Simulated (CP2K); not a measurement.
# CH7FSi2 (SMILES F[SiH2]C[SiH3]) at PBE/TZV2P-MOLOPT-PBE-GTH (core potential)

Aim: the energy change on altering one bond length of CH7FSi2 at PBE/TZV2P-MOLOPT-PBE-GTH (core potential), from 2 runs. 

Program for the calculation: CP2K 2026.2.

## Step 1: The molecule

The species is CH7FSi2 (11 atoms), meant as a singlet with charge 0. SMILES: `F[SiH2]C[SiH3]`. The shape is that of a PBE0-D4/def2-TZVP optimisation. This is one conformer, not always the lowest.

Bond lengths: F1–Si2 1.604 Å, Si2–C3 1.854 Å, C3–Si4 1.877 Å, Si2–H5 1.484 Å, Si2–H6 1.484 Å, C3–H7 1.097 Å, C3–H8 1.095 Å, Si4–H9 1.485 Å, Si4–H10 1.488 Å, Si4–H11 1.487 Å. Some angles: F1–Si2–C3 109.3°, Si2–C3–Si4 115.3°, F1–Si2–H5 107.5°, F1–Si2–H6 107.1°, C3–Si2–H5 110.7°, C3–Si2–H6 112.0°, Si2–C3–H7 107.4°, Si2–C3–H8 109.5°, Si4–C3–H7 108.3°, Si4–C3–H8 109.0°.

## Step 2: A single-point energy at PBE/TZV2P-MOLOPT-PBE-GTH (core potential)

File gas.inp:

```
&FORCE_EVAL
 METHOD Quickstep
 &DFT
  BASIS_SET_FILE_NAME BASIS_MOLOPT_UZH
  POTENTIAL_FILE_NAME POTENTIAL_UZH
  CHARGE 0
  MULTIPLICITY 1
  &QS
   METHOD GPW
   EPS_DEFAULT 1.0E-10
  &END QS
  &MGRID
   CUTOFF 400
   REL_CUTOFF 50
   NGRIDS 4
  &END MGRID
  &POISSON
   PERIODIC NONE
   POISSON_SOLVER MULTIPOLE
  &END POISSON
  &SCF
   SCF_GUESS ATOMIC
   EPS_SCF 1.0E-06
   MAX_SCF 50
   &OT ON
    MINIMIZER CG
    PRECONDITIONER FULL_ALL
   &END OT
   &OUTER_SCF
    EPS_SCF 1.0E-06
    MAX_SCF 10
   &END OUTER_SCF
  &END SCF
  &XC
   &XC_FUNCTIONAL PBE
   &END XC_FUNCTIONAL
  &END XC
  &PRINT
   &MOMENTS
    PERIODIC F
    REFERENCE COM
    MAX_MOMENT 1
   &END MOMENTS
   &MO_CUBES
    NLUMO 3
    NHOMO -1
    WRITE_CUBE F
   &END MO_CUBES
   &HIRSHFELD OFF
   &END HIRSHFELD
  &END PRINT
 &END DFT
 &SUBSYS
  &CELL
   ABC [angstrom] 10.1 11.9 11
   PERIODIC NONE
  &END CELL
  &COORD
   F      3.520550     7.871650     5.853350
   Si     5.080450     7.702650     6.185750
   C      5.498850     5.898350     6.256850
   Si     4.992450     4.897350     4.751650
   H      5.843650     8.377150     5.106350
   H      5.325350     8.381750     7.482750
   H      6.586750     5.819050     6.373950
   H      5.048350     5.453150     7.150250
   H      3.513250     4.815850     4.655650
   H      5.519550     5.538550     3.517250
   H      5.542250     3.518250     4.839150
  &END COORD
  &KIND F
   BASIS_SET TZV2P-MOLOPT-PBE-GTH-q7
   POTENTIAL GTH-PBE-q7
  &END KIND
  &KIND Si
   BASIS_SET TZV2P-MOLOPT-PBE-GTH-q4
   POTENTIAL GTH-PBE-q4
  &END KIND
  &KIND C
   BASIS_SET TZV2P-MOLOPT-PBE-GTH-q4
   POTENTIAL GTH-PBE-q4
  &END KIND
  &KIND H
   BASIS_SET TZV2P-MOLOPT-PBE-GTH-q1
   POTENTIAL GTH-PBE-q1
  &END KIND
 &END SUBSYS
&END FORCE_EVAL
&GLOBAL
 PROJECT_NAME gas
 RUN_TYPE ENERGY
 PRINT_LEVEL MEDIUM
&END GLOBAL
```

On the command line:

```console
$ OMP_NUM_THREADS=1 cp2k.psmp gas.inp > gas.out
```

Standard output:

```text
CP2K| version string:                                       CP2K version 2026.2
[...]
 GLOBAL| Method name                                                        CP2K
[...]
 GLOBAL| Run type                                                         ENERGY
[...]
 DFT| Spin restricted Kohn-Sham (RKS) calculation                            RKS
 DFT| Multiplicity                                                             1
[...]
 DFT| Charge                                                                   0
[...]
 FUNCTIONAL| PBE:
 QS| Method:                                                                 GPW
[...]
 QS| Density cutoff [a.u.]:                                                200.0
[...]
 QS| Relative density cutoff [a.u.]:                                        25.0
[...]
                             - Atoms:                                         11
[...]
                             - Spherical basis functions:                    214
[...]
 Number of electrons:                                                         26
[...]
     1 OT CG       0.15E+00    1.9     0.17340374       -38.3567045880 -3.84E+01
[...]
    33 OT CG       0.12E+00    2.0     0.00000083       -41.9825861204 -2.79E-10
  *** SCF run converged in    33 steps ***
[...]
  Overlap energy of the core charge distribution:               0.00000059914240
  Self energy of the core charge distribution:               -108.04591249803529
  Core Hamiltonian energy:                                     30.25213430722204
  Hartree energy:                                              47.15600564640361
  Exchange-correlation energy:                                -11.34481417510293
  Total energy:                                               -41.98258612037016
[...]
                     Mulliken Population Analysis
 #  Atom  Element  Kind  Atomic population                           Net charge
       1     F        1          7.389718                             -0.389718
       2     Si       2          3.333536                              0.666464
       3     C        3          4.118375                             -0.118375
       4     Si       2          3.617749                              0.382251
       5     H        4          1.102769                             -0.102769
       6     H        4          1.104352                             -0.104352
       7     H        4          1.025860                             -0.025860
       8     H        4          1.017058                             -0.017058
       9     H        4          1.090427                             -0.090427
      10     H        4          1.100441                             -0.100441
      11     H        4          1.099716                             -0.099716
 # Total charge                             26.000000                 -0.000000
[...]
  Dipole moment [Debye]
    X=  0.1482272E+01 Y= -0.6526650E+00 Z=  0.8481202E+00  Total=      1.8282258
[...]
 WARNING : did not converge in ot_eigensolver
 number of iterations          299  exceeded maximum
 current gradient / target gradient   2.4225294129161891E-004  /    1.0000000000000001E-005
[...]
 HOMO - LUMO gap [eV] :    6.880297
 ENERGY| Total FORCE_EVAL ( QS ) energy [hartree]            -41.982586120370165
[...]
```

Run time: 1.8 min. Hardware: 1 thread of Arm Neoverse V1, shared host; peak memory 0.97 GiB.

## Step 3: The distorted shape, same level

File run.inp:

```
&global
    project_name run
    run_type ENERGY
    print_level MEDIUM
&end global

&force_eval
    method Quickstep
    &dft
        basis_set_file_name BASIS_MOLOPT_UZH
        potential_file_name POTENTIAL_UZH
        # Quickstep
        &qs
            method GPW
            eps_default 1.0E-10
        &end qs
        # real-space grids
        &mgrid
            cutoff 400
            rel_cutoff 50
            ngrids 4
        &end mgrid
        &poisson
            periodic NONE
            poisson_solver MULTIPOLE
        &end poisson
        # SCF settings
        &scf
            scf_guess ATOMIC
            eps_scf 1.0E-06
            max_scf 40
            &ot
                minimizer CG
                preconditioner FULL_ALL
            &end ot
            &outer_scf
                eps_scf 1.0E-06
                max_scf 8
            &end outer_scf
        &end scf
        &xc
            &xc_functional PBE
            &end xc_functional
        &end xc
        &print
            &moments
                periodic F
                reference COM
                max_moment 1
            &end moments
            &mo_cubes
                nlumo 3
                nhomo -1
                write_cube F
            &end mo_cubes
            &hirshfeld OFF
            &end hirshfeld
        &end print
    &end dft
    # atoms, cell and kinds
    &subsys
        &cell
            abc 10.6 14 10.9
            periodic NONE
        &end cell
        &coord
            UNIT bohr
            F     -4.0273503     7.2425095     0.2204932
            Si    -1.0795665     6.9231458     0.8486382
            C      0.6598924    -0.5780672     1.1442292
            Si    -0.2970649    -2.4696831    -1.7001866
            H      0.3626725     8.1977661    -1.1911322
            H     -0.6167726     8.2064588     3.2996130
            H      2.7157254    -0.7279225     1.3655161
            H     -0.1914293    -1.4193733     2.8325105
            H     -3.0923478    -2.6236958    -1.8816003
            H      0.6990097    -1.2579907    -4.0328645
            H      0.7419065    -5.0758044    -1.5348356
        &end coord
        &topology
            &center_coordinates
            &end center_coordinates
        &end topology
        &kind F
            basis_set TZV2P-MOLOPT-PBE-GTH-q7
            potential GTH-PBE-q7
        &end kind
        &kind Si
            basis_set TZV2P-MOLOPT-PBE-GTH-q4
            potential GTH-PBE-q4
        &end kind
        &kind C
            basis_set TZV2P-MOLOPT-PBE-GTH-q4
            potential GTH-PBE-q4
        &end kind
        &kind H
            basis_set TZV2P-MOLOPT-PBE-GTH-q1
            potential GTH-PBE-q1
        &end kind
    &end subsys
&end force_eval
```

On the command line:

```console
$ OMP_NUM_THREADS=1 cp2k.psmp -i run.inp > run.out 2>&1
```

Standard output:

```text
CP2K| version string:                                       CP2K version 2026.2
[...]
 GLOBAL| Method name                                                        CP2K
[...]
 GLOBAL| Run type                                                         ENERGY
[...]
 DFT| Spin restricted Kohn-Sham (RKS) calculation                            RKS
 DFT| Multiplicity                                                             1
[...]
 DFT| Charge                                                                   0
[...]
 FUNCTIONAL| PBE:
 QS| Method:                                                                 GPW
[...]
 QS| Density cutoff [a.u.]:                                                200.0
[...]
 QS| Relative density cutoff [a.u.]:                                        25.0
[...]
                             - Atoms:                                         11
[...]
                             - Spherical basis functions:                    214
[...]
 Number of electrons:                                                         26
[...]
     1 OT CG       0.15E+00    2.4     0.12986199       -39.2416262357 -3.92E+01
[...]
    30 OT CG       0.13E+00    2.5     0.00000087       -41.8137997768 -2.40E-10
  *** SCF run converged in    30 steps ***
[...]
  Overlap energy of the core charge distribution:               0.00000059786224
  Self energy of the core charge distribution:               -108.04591249803529
  Core Hamiltonian energy:                                     29.91487470441792
  Hartree energy:                                              47.46148740857586
  Exchange-correlation energy:                                -11.14424998966366
  Total energy:                                               -41.81379977684294
[...]
                     Mulliken Population Analysis
 #  Atom  Element  Kind  Atomic population                           Net charge
       1     F        1          7.330813                             -0.330813
       2     Si       2          3.449510                              0.550490
       3     C        3          4.197972                             -0.197972
       4     Si       2          3.628899                              0.371101
       5     H        4          1.059111                             -0.059111
       6     H        4          1.061368                             -0.061368
       7     H        4          0.996095                              0.003905
       8     H        4          0.993211                              0.006789
       9     H        4          1.094632                             -0.094632
      10     H        4          1.095548                             -0.095548
      11     H        4          1.092841                             -0.092841
 # Total charge                             26.000000                 -0.000000
[...]
  Dipole moment [Debye]
    X=  0.1161894E+01 Y=  0.1070484E+01 Z=  0.7629086E+00  Total=      1.7544124
[...]
 WARNING : did not converge in ot_eigensolver
 number of iterations          299  exceeded maximum
 current gradient / target gradient   1.3638154714295291E-004  /    1.0000000000000001E-005
[...]
 HOMO - LUMO gap [eV] :    0.786566
 ENERGY| Total FORCE_EVAL ( QS ) energy [hartree]            -41.813799776842941
[...]
```

Run time: 2.1 min. Hardware: 1 thread of Arm Neoverse V1, shared host; peak memory 1.2 GiB.

## Step 4: Summary of results

Level: PBE/TZV2P-MOLOPT-PBE-GTH (core potential).

```
                                                          quantity         value
                                         first shape: total energy  -41.98259 Eh
                                        first shape: dipole moment        1.83 D
                                          first shape: HOMO energy      -7.60 eV
                                          first shape: LUMO energy      -0.72 eV
                                        first shape: HOMO–LUMO gap       6.88 eV
                                     distorted shape: total energy  -41.81380 Eh
                                    distorted shape: dipole moment        1.75 D
                                      distorted shape: HOMO energy      -5.40 eV
                                      distorted shape: LUMO energy      -4.62 eV
                                    distorted shape: HOMO–LUMO gap       0.79 eV
energy change with the Si2–C3 bond stretched from 1.854 to 4.078 Å      4.593 eV
```

In words: One bond (distorted shape) is far stretched, which a spin-restricted single reference describes badly; a broken-symmetry solution may lie lower. With the Si2–C3 bond stretched from 1.854 to 4.078 Å the energy rises by 4.59 eV (106 kcal/mol). The first shape isn't relaxed at this level, so the change isn't measured from a minimum. A restricted reference can't describe the breaking bond well at this length.
